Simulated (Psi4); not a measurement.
# As2 (SMILES [As]#[As]): MP3/def2-TZVPPD

What is the vertical electron affinity of As2 at MP3/def2-TZVPPD? 

The calculation is run with Psi4 1.11.

## (1) The structure to begin with

The species is As2 (2 atoms), meant as a singlet with charge 0. SMILES: `[As]#[As]`. The shape is that of a PBE0-D4/def2-TZVP optimisation.

Bond lengths: As1–As2 2.089 Å.

## (2) The energy at MP3/def2-TZVPPD

Contents of as2.inp:

```
memory 2200 MB

molecule {
  0 1
  As     0.000000     0.000000     0.002480
  As     0.000000     0.000000     2.091490
  symmetry c1
}

set globals {
  puream          true
  e_convergence   1e-09
  d_convergence   1e-08
  scf_type        pk
  num_frozen_docc 18
  mp_type         conv
}

energy("mp3/def2-TZVPPD")
```

On the command line:

```console
psi4 -i as2.inp -o as2.out -n 1
```

as2.out:

```text
Psi4 1.11 release

   => Loading Basis Set <=

    Name: DEF2-TZVPPD
    Role: ORBITAL
    Keyword: BASIS

         ---------------------------------------------------------
                                   SCF
                              RHF Reference
                        1 Threads,   2098 MiB Core
         ---------------------------------------------------------

  ==> Geometry <==

    Molecular point group: c1
    Full point group: D_inf_h

    Geometry (in Angstrom), charge = 0, multiplicity = 1:

       Center              X                  Y                   Z               Mass
    ------------   -----------------  -----------------  -----------------  -----------------
         AS           0.000000000000     0.000000000000    -1.044505000000    74.921594570000
         AS           0.000000000000     0.000000000000     1.044505000000    74.921594570000

  Running in c1 symmetry.

  Rotational constants: A = ************  B =      0.10312  C =      0.10312 [cm^-1]
  Rotational constants: A = ************  B =   3091.42806  C =   3091.42806 [MHz]
  Nuclear repulsion =  275.859848645832244

  Charge       = 0
  Multiplicity = 1
  Electrons    = 66
  Nalpha       = 33
  Nbeta        = 33

  ==> Algorithm <==

  SCF Algorithm Type is PK.
  DIIS enabled.
  MOM disabled.
  Fractional occupation disabled.
  Guess Type is SAD.
  Energy threshold   = 1.00e-09
  Density threshold  = 1.00e-08
  Integral threshold = 1.00e-12

  ==> Primary Basis <==

  Basis Set: DEF2-TZVPPD
    Blend: DEF2-TZVPPD
    Number of shells: 36
    Number of basis functions: 108
    Number of Cartesian functions: 124
    Spherical Harmonics?: true
    Max angular momentum: 3

  ==> Integral Setup <==

  Using in-core PK algorithm.
   Calculation information:
      Number of atoms:                   2
      Number of AO shells:              36
      Number of primitives:             82
      Number of atomic orbitals:       124
      Number of basis functions:       108

      Integral cutoff                 1.00e-12
      Number of threads:                 1

  Performing in-core PK
  Using 34650882 doubles for integral storage.
  We computed 205999 shell quartets total.
  Whereas there are 222111 unique shell quartets.

  ==> DiskJK: Disk-Based J/K Matrices <==

    J tasked:                  Yes
    K tasked:                  Yes
    wK tasked:                  No
    Memory [MiB]:             1573
    Schwarz Cutoff:          1E-12

  Minimum eigenvalue in the overlap matrix is 8.2612863291E-04.
  Reciprocal condition number of the overlap matrix is 1.6833356549E-04.
    Using symmetric orthogonalization.

  ==> Pre-Iterations <==

  SCF Guess: Superposition of Atomic Densities via on-the-fly atomic UHF (no occupation information).

   -------------------------
    Irrep   Nso     Nmo
   -------------------------
     A        108     108
   -------------------------
    Total     108     108
   -------------------------

  ==> Iterations <==

                        Total Energy        Delta E     RMS |[F,P]|

   @RHF iter SAD: -4460.58382583960520   -4.46058e+03   0.00000e+00
   @RHF iter   1: -4466.91393871295986   -6.33011e+00   2.93390e-02 ADIIS/DIIS
   @RHF iter   2: -4467.81563984535114   -9.01701e-01   2.06653e-02 ADIIS/DIIS
   @RHF iter   3: -4468.40568013690154   -5.90040e-01   1.41693e-03 ADIIS/DIIS
   @RHF iter   4: -4468.40902843299045   -3.34830e-03   9.07591e-05 DIIS
   @RHF iter   5: -4468.40907596244597   -4.75295e-05   2.04623e-05 DIIS
   @RHF iter   6: -4468.40907974242600   -3.77998e-06   4.75631e-06 DIIS
   @RHF iter   7: -4468.40908002690867   -2.84483e-07   3.70946e-07 DIIS
   @RHF iter   8: -4468.40908003000641   -3.09774e-09   9.45672e-08 DIIS
   @RHF iter   9: -4468.40908003024833   -2.41926e-10   7.43831e-09 DIIS
  Energy and wave function converged.

  ==> Post-Iterations <==

    Orbital Energies [Eh]
    ---------------------

    Doubly Occupied:

       1A   -432.595142     2A   -432.595134     3A    -56.320262
       4A    -56.320256     5A    -50.164855     6A    -50.164855
       7A    -50.164843     8A    -50.164843     9A    -50.163491
      10A    -50.163474    11A     -8.040613    12A     -8.040344
      13A     -5.893914    14A     -5.893914    15A     -5.893721
      16A     -5.893721    17A     -5.891488    18A     -5.889982
      19A     -2.129571    20A     -2.127316    21A     -2.127316
      22A     -2.126259    23A     -2.126259    24A     -2.125331
      25A     -2.125331    26A     -2.119171    27A     -2.119171
      28A     -2.114346    29A     -0.861345    30A     -0.605222
      31A     -0.377823    32A     -0.341611    33A     -0.341611

    Virtual:

      34A      0.007858    35A      0.007858    36A      0.096670
      37A      0.105335    38A      0.161904    39A      0.161904
      40A      0.180442    41A      0.204154    42A      0.217410
      43A      0.217410    44A      0.219975    45A      0.219975
      46A      0.239047    47A      0.239047    48A      0.298005
      49A      0.397716    50A      0.397716    51A      0.458398
      52A      0.467384    53A      0.467384    54A      0.530230
      55A      0.530230    56A      0.531820    57A      0.580950
      58A      0.580950    59A      0.620931    60A      0.620931
      61A      0.650851    62A      0.694308    63A      0.694308
      64A      0.801003    65A      0.825774    66A      1.099787
      67A      1.233086    68A      1.233086    69A      1.272106
      70A      1.294491    71A      1.294491    72A      1.387893
      73A      1.387893    74A      1.402048    75A      1.402048
      76A      1.451125    77A      1.451125    78A      1.474349
      79A      1.474349    80A      1.479770    81A      1.479770
      82A      1.579535    83A      1.579535    84A      1.627536
      85A      1.696065    86A      1.696065    87A      1.812086
      88A      2.040000    89A      2.040000    90A      2.091031
      91A      2.522108    92A      2.522108    93A      2.819471
      94A      2.819471    95A      2.828081    96A      3.437621
      97A      3.547067    98A      3.547067    99A      3.605808
     100A      3.605808   101A      3.613359   102A      3.613359
     103A      3.683122   104A      3.683122   105A      3.724106
     106A      3.876215   107A      6.190432   108A      7.019879

    Final Occupation by Irrep:
              A
    DOCC [    33 ]
    NA   [    33 ]
    NB   [    33 ]

  @RHF Final Energy: -4468.40908003024833

   => Energetics <=

    Nuclear Repulsion Energy =            275.8598486458322441
    One-Electron Energy =               -6780.4927874131417411
    Two-Electron Energy =                2036.2238587370607092
    Total Energy =                      -4468.4090800302492426

Computation Completed

Properties will be evaluated at   0.000000,   0.000000,   0.000000 [a0]

Properties computed using the SCF density matrix

 Multipole Moments:

 ------------------------------------------------------------------------------------
     Multipole            Electronic (a.u.)      Nuclear  (a.u.)        Total (a.u.)
 ------------------------------------------------------------------------------------

 L = 1.  Multiply by 2.5417464519 to convert [e a0] to [Debye]
 Dipole X            :         -0.0000000            0.0000000           -0.0000000
 Dipole Y            :         -0.0000000            0.0000000           -0.0000000
 Dipole Z            :          0.0000000            0.0000000            0.0000000
 Magnitude           :                                                    0.0000000

 ------------------------------------------------------------------------------------

	total time  =          6 seconds =       0.10 minutes
 MINTS: Wrapper to libmints.

   Calculation information:
      Number of threads:                 1
      Number of atoms:                   2
      Number of AO shells:              36
      Number of SO shells:              36
      Number of primitives:             82
      Number of atomic orbitals:       124
      Number of basis functions:       108

      Number of irreps:                  1
      Integral cutoff                 1.00e-12
      Number of functions per irrep: [ 108 ]

 OEINTS: Overlap, kinetic, potential, dipole, and quadrupole integrals
         stored in file 35.

      Computing two-electron integrals...done
      Computed 3346447 non-zero two-electron integrals.
        Stored in file 33.

  Module OCC Options:
  ----------------------------------------------------------------------------
  ACTIVE                        => (empty)
  BASIS_RELATIVISTIC            => (empty)
  BENCH                         => (empty)
  CACHELEVEL                    => (empty)
  CCL_ENERGY                    => (empty)
  CC_MAXITER                    => (empty)
  CC_TYPE                       => (empty)
  CEPA_OS_SCALE                 => (empty)
  CEPA_SOS_SCALE                => (empty)
  CEPA_SS_SCALE                 => (empty)
  CEPA_TYPE                     => (empty)
  CI_TYPE                       => (empty)
  CUBEPROP_BASIS_FUNCTIONS      => (empty)
  CUBEPROP_FILEPATH             => (empty)
  CUBEPROP_ISOCONTOUR_THRESHOLD => (empty)
  CUBEPROP_ORBITALS             => (empty)
  CUBEPROP_TASKS                => (empty)
  CUBIC_BASIS_TOLERANCE         => (empty)
  CUBIC_BLOCK_MAX_POINTS        => (empty)
  CUBIC_GRID_OVERAGE            => (empty)
  CUBIC_GRID_SPACING            => (empty)
  CUTOFF                        => (empty)
  DDX                           => (empty)
  DEBUG                         => (empty)
  DERTYPE                       => (empty)
  DF_BASIS_CC                   => (empty)
  DIE_IF_NOT_CONVERGED          => (empty)
  DIIS_MAX_VECS                 => (empty)
  DIIS_MIN_VECS                 => (empty)
  DKH_ORDER                     => (empty)
  DOCC                          => (empty)
  DO_DIIS                       => (empty)
  DO_LEVEL_SHIFT                => (empty)
  DO_SCS                        => (empty)
  DO_SOS                        => (empty)
  E3_SCALE                      => (empty)
  EA_POLES                      => (empty)
  EKT_EA                        => (empty)
  EKT_IP                        => (empty)
  EP_EA_POLES                   => (empty)
  EP_IP_POLES                   => (empty)
  EP_MAXITER                    => (empty)
  EXTERNAL_POTENTIAL_SYMMETRY   => (empty)
  E_CONVERGENCE                 => 1e-09           !
  FREEZE_CORE                   => (empty)
  FREEZE_CORE_POLICY            => (empty)
  FROZEN_DOCC                   => (empty)
  FROZEN_UOCC                   => (empty)
  INTEGRAL_PACKAGE              => (empty)
  IP_POLES                      => (empty)
  LEVEL_SHIFT                   => (empty)
  LITERAL_CFOUR                 => (empty)
  LS_THC_BASIS_TOLERANCE        => (empty)
  LS_THC_DF                     => (empty)
  LS_THC_PRUNING_SCHEME         => (empty)
  LS_THC_RADIAL_POINTS          => (empty)
  LS_THC_SPHERICAL_POINTS       => (empty)
  LS_THC_S_EPSILON              => (empty)
  LS_THC_WEIGHTS_TOLERANCE      => (empty)
  MAT_NUM_COLUMN_PRINT          => (empty)
  MAX_MOGRAD_CONVERGENCE        => (empty)
  MAX_RADIAL_MOMENT             => (empty)
  MBIS_D_CONVERGENCE            => (empty)
  MBIS_MAXITER                  => (empty)
  MBIS_PRUNING_SCHEME           => (empty)
  MBIS_RADIAL_POINTS            => (empty)
  MBIS_SPHERICAL_POINTS         => (empty)
  MOGRAD_DAMPING                => (empty)
  MOLDEN_WITH_VIRTUAL           => (empty)
  MO_MAXITER                    => (empty)
  MO_READ                       => (empty)
  MO_STEP_MAX                   => (empty)
  MO_WRITE                      => (empty)
  MP2_OS_SCALE                  => (empty)
  MP2_SOS_SCALE                 => (empty)
  MP2_SOS_SCALE2                => (empty)
  MP2_SS_SCALE                  => (empty)
  MP2_TYPE                      => (empty)
  MP_TYPE                       => CONV            !
  NAT_ORBS                      => (empty)
  NUM_FROZEN_DOCC               => 18              !
  NUM_FROZEN_UOCC               => (empty)
  NUM_GPUS                      => (empty)
  OCC_ORBS_PRINT                => (empty)
  OEPROP                        => (empty)
  OPT_METHOD                    => (empty)
  ORBITAL_OPTIMIZER_PACKAGE     => (empty)
  ORB_OPT                       => FALSE           !
  ORB_RESP_SOLVER               => (empty)
  ORTH_TYPE                     => (empty)
  OS_SCALE                      => (empty)
  PARENT_SYMMETRY               => (empty)
  PCG_BETA_TYPE                 => (empty)
  PCG_CONVERGENCE               => (empty)
  PCG_MAXITER                   => (empty)
  PCM                           => (empty)
  PE                            => (empty)
  PRINT                         => (empty)
  PRINT_NOONS                   => (empty)
  PROPERTIES                    => (empty)
  PROPERTIES_ORIGIN             => (empty)
  PUREAM                        => TRUE            !
  QC_MODULE                     => (empty)
  RAS1                          => (empty)
  RAS2                          => (empty)
  RAS3                          => (empty)
  RAS4                          => (empty)
  RELATIVISTIC                  => (empty)
  RELAXED                       => (empty)
  REMP_A                        => (empty)
  RESTRICTED_DOCC               => (empty)
  RESTRICTED_UOCC               => (empty)
  RMS_MOGRAD_CONVERGENCE        => (empty)
  R_CONVERGENCE                 => (empty)
  SCF_TYPE                      => PK              !
  SCREENING                     => (empty)
  SCS_TYPE                      => (empty)
  SOCC                          => (empty)
  SOS_TYPE                      => (empty)
  SPIN_SCALE_TYPE               => NONE            !
  SS_SCALE                      => (empty)
  SYMMETRIZE                    => (empty)
  TPDM_ABCD_TYPE                => (empty)
  WFN                           => (empty)
  WFN_TYPE                      => OMP3            !
  WRITER_FILE_LABEL             => (empty)
  ZORA_BASIS_TOLERANCE          => (empty)
  ZORA_NR_DEBUG                 => (empty)
  ZORA_PRUNING_SCHEME           => (empty)
  ZORA_RADIAL_POINTS            => (empty)
  ZORA_SPHERICAL_POINTS         => (empty)

 ==============================================================================
 ==============================================================================
 ==============================================================================

                             MP3

 ==============================================================================
 ==============================================================================
 ==============================================================================

	MO spaces per irreps...

	IRREP   FC    OCC   VIR  FV
	==============================
	   A    18    15    75    0
	==============================

	Computing MP2 energy using SCF MOs (Canonical MP2)...
	==============================================================================
	Nuclear Repulsion Energy (a.u.)    :   275.85984864583224
	SCF Energy (a.u.)                  : -4468.40908003024833
	REF Energy (a.u.)                  : -4468.40908003024833
	Alpha-Alpha Contribution (a.u.)    :    -0.08096722554592
	Alpha-Beta Contribution (a.u.)     :    -0.35183148115486
	Beta-Beta Contribution (a.u.)      :    -0.08096722554592
	Scaled_SS Correlation Energy (a.u.):    -0.05397815036395
	Scaled_OS Correlation Energy (a.u.):    -0.42219777738583
	SCS-MP2 Total Energy (a.u.)        : -4468.88525595799911
	SOS-MP2 Total Energy (a.u.)        : -4468.86646095574997
	SCSN-MP2 Total Energy (a.u.)       : -4468.69408466416917
	SCS-MP2-VDW Total Energy (a.u.)    : -4468.94039155167229
	SOS-PI-MP2 Total Energy (a.u.)     : -4468.90164410386478
	MP2 Correlation Energy (a.u.)      :    -0.51376593224669
	MP2 Total Energy (a.u.)            : -4468.92284596249465
	==============================================================================

	Computing MP3 energy using SCF MOs (Canonical MP3)...
	==============================================================================
	Nuclear Repulsion Energy (a.u.)    :   275.85984864583224
	SCF Energy (a.u.)                  : -4468.40908003024833
	REF Energy (a.u.)                  : -4468.40908003024833
	Alpha-Alpha Contribution (a.u.)    :    -0.07108411532211
	Alpha-Beta Contribution (a.u.)     :    -0.35483111359080
	Beta-Beta Contribution (a.u.)      :    -0.07108411532211
	MP2.5 Correlation Energy (a.u.)    :    -0.50538263824046
	MP2.5 Total Energy (a.u.)          : -4468.91446266848834
	SCS-MP3 Total Energy (a.u.)        : -4468.88106431099641
	3rd Order Energy (a.u.)            :     0.01676658801171
	MP3 Correlation Energy (a.u.)      :    -0.49699934423502
	MP3 Total Energy (a.u.)            : -4468.90607937448294
	==============================================================================

	total time  =         18 seconds =       0.30 minutes

    Psi4 run time: 0:00:27.24
```

Wall time 31 s (1 thread of AMD EPYC 7R43 (Zen 3), shared host); peak memory 0.94 GiB.

[end of part 1 of 2]
